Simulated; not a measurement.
# C2H4OSi (SMILES OC#C[SiH3]): B3LYP/cc-pVDZ

What is the energy change on altering one bond length of C2H4OSi at B3LYP/cc-pVDZ? 

Program for the calculation: unnamed code.

73 further runs of the same task are left out: 73 set aside as unsound or not needed. Runs told in other sessions of the task aren't counted.

### 1 The structure to begin with

The species is C2H4OSi (8 atoms), meant as a singlet with charge 0. As SMILES, `OC#C[SiH3]`. The shape is that of a PBE0-D4/def2-TZVP optimisation.

Bond lengths: O1–C2 1.296 Å, C2–C3 1.208 Å, C3–Si4 1.808 Å, O1–H5 0.965 Å, Si4–H6 1.485 Å, Si4–H7 1.485 Å, Si4–H8 1.485 Å. Angles: O1–C2–C3 176.6°, C2–C3–Si4 179.5°, C2–O1–H5 110.6°, C3–Si4–H6 110.5°, C3–Si4–H7 109.4°, C3–Si4–H8 110.4°, H6–Si4–H7 108.9°, H6–Si4–H8 108.8°, H7–Si4–H8 108.9°.

### 2 The energy at B3LYP/cc-pVDZ

Contents of molecule.yaml:

```yaml
crystal:
  periodic: [false, false, false]
  atoms:
    - symbol: O
      position_ang: [2.579200, 0.927900, 0.488100]
    - symbol: C
      position_ang: [1.380900, 0.489600, 0.263100]
    - symbol: C
      position_ang: [0.263000, 0.053700, 0.119800]
    - symbol: Si
      position_ang: [-1.409600, -0.594800, -0.108400]
    - symbol: H
      position_ang: [2.920800, 1.394400, -0.284700]
    - symbol: H
      position_ang: [-2.349500, 0.046300, 0.846200]
    - symbol: H
      position_ang: [-1.863400, -0.311200, -1.494000]
    - symbol: H
      position_ang: [-1.429300, -2.063000, 0.114200]
basis:
  gaussian:
    orbitals: cc-pVDZ
output:
  orbitals: {seedname: orbitals}
hamiltonian:
  xc: {name: B3LYP}
accuracy: high
```

On the command line:

```
$ dft run molecule.yaml --threads 1 --pin off --max-ram 2610MiB --events-out events.jsonl --progress --plain --runs-dir runs
```

The program printed:

```text
Warning: RAYON_NUM_THREADS=1 ignored (pool sized by the plan → 1); use --threads N
Functional definition: B3LYP
  name "B3LYP"
  parameter a0 = 0.2
  parameter ax = 0.72
  parameter ac = 0.81
  exchange = (1 - a0 - ax)*slater_x + ax*b88_x + a0*exact_x
  correlation = (1 - ac)*vwn_rpa_c + ac*lyp_c
1782 factors; integrals over basis functions are off by at most 3.8e-9 eV
mean field evaluation 1: about -12057.0443 eV, gradient 4.6e1 eV
mean field evaluation 2: about -12054.1098 eV, gradient 5.5e1 eV
mean field evaluation 4: about -12061.9826 eV, gradient 2.8e0 eV
mean field evaluation 8: about -12062.1560 eV, gradient 3.8e-1 eV
mean field evaluation 16: about -12062.1563 eV, gradient 1.4e-5 eV
mean field -12062.15631687 eV, -443.2760686217 hartree, gradient 7.1e-8 eV, S^2 0.000000; 0 other end points of the search recorded, 0 dependent functions left out
reference -12062.15635741 eV, -443.2760701115 hartree; 19, 19 occupied and 61, 61 virtual orbitals, 1782 factors
Total energy: -12062.15635741 eV, -443.2760701115 hartree
```

It took 6 s on 1 thread of Arm Neoverse V1, shared host; peak memory 0.24 GiB.

### 3 The distorted shape

Changes to molecule.yaml since step 2:

```diff
@@ -4,3 +4,3 @@
     - symbol: O
-      position_ang: [2.579200, 0.927900, 0.488100]
+      position_ang: [2.758970, 0.993654, 0.521855]
     - symbol: C
@@ -12,3 +12,3 @@
     - symbol: H
-      position_ang: [2.920800, 1.394400, -0.284700]
+      position_ang: [3.100570, 1.460154, -0.250945]
     - symbol: H
@@ -22,6 +22,8 @@
     orbitals: cc-pVDZ
-output:
-  orbitals: {seedname: orbitals}
+accuracy: high
 hamiltonian:
   xc: {name: B3LYP}
-accuracy: high
+output: {orbitals: {seedname: orbitals}}
+magnetization:
+  spin_polarized: false
+  initial_magnetization: 0
```

On the command line:

```
$ dft run molecule.yaml --threads 1 --pin off --max-ram 2610MiB --events-out events.jsonl --progress --plain --runs-dir runs
```

The program printed:

```text
Warning: RAYON_NUM_THREADS=1 ignored (pool sized by the plan → 1); use --threads N
[... 7 set-up lines as earlier in the session ...]
1777 factors; integrals over basis functions are off by at most 3.7e-9 eV
mean field evaluation 1: about -12056.8838 eV, gradient 4.5e1 eV
mean field evaluation 2: about -12053.4375 eV, gradient 5.7e1 eV
mean field evaluation 4: about -12061.3981 eV, gradient 2.7e0 eV
mean field evaluation 8: about -12061.5588 eV, gradient 7.0e-1 eV
mean field evaluation 16: about -12061.5600 eV, gradient 3.4e-5 eV
mean field -12061.56003788 eV, -443.2541557732 hartree, gradient 7.8e-8 eV, S^2 0.000000; 0 other end points of the search recorded, 0 dependent functions left out
reference -12061.56007845 eV, -443.2541572641 hartree; 19, 19 occupied and 61, 61 virtual orbitals, 1777 factors
Total energy: -12061.56007845 eV, -443.2541572641 hartree
```

Run time: 6 s. Hardware: 1 thread of Arm Neoverse V1, shared host; peak memory 0.24 GiB.

### 4 What came out

At B3LYP/cc-pVDZ:

```
                                                         quantity          value
                                        first shape: total energy  -443.27607 Eh
                                         first shape: HOMO energy       -6.84 eV
                                         first shape: LUMO energy        0.25 eV
                                       first shape: HOMO–LUMO gap        7.08 eV
                                    distorted shape: total energy  -443.25416 Eh
                                     distorted shape: HOMO energy       -7.34 eV
                                     distorted shape: LUMO energy        0.08 eV
                                   distorted shape: HOMO–LUMO gap        7.42 eV
energy change with the O1–C2 bond stretched from 1.296 to 1.490 Å       0.596 eV
```

With the O1–C2 bond stretched from 1.296 to 1.490 Å the energy rises by 0.60 eV (13.8 kcal/mol). The first shape isn't relaxed at this level, so the change isn't measured from a minimum.
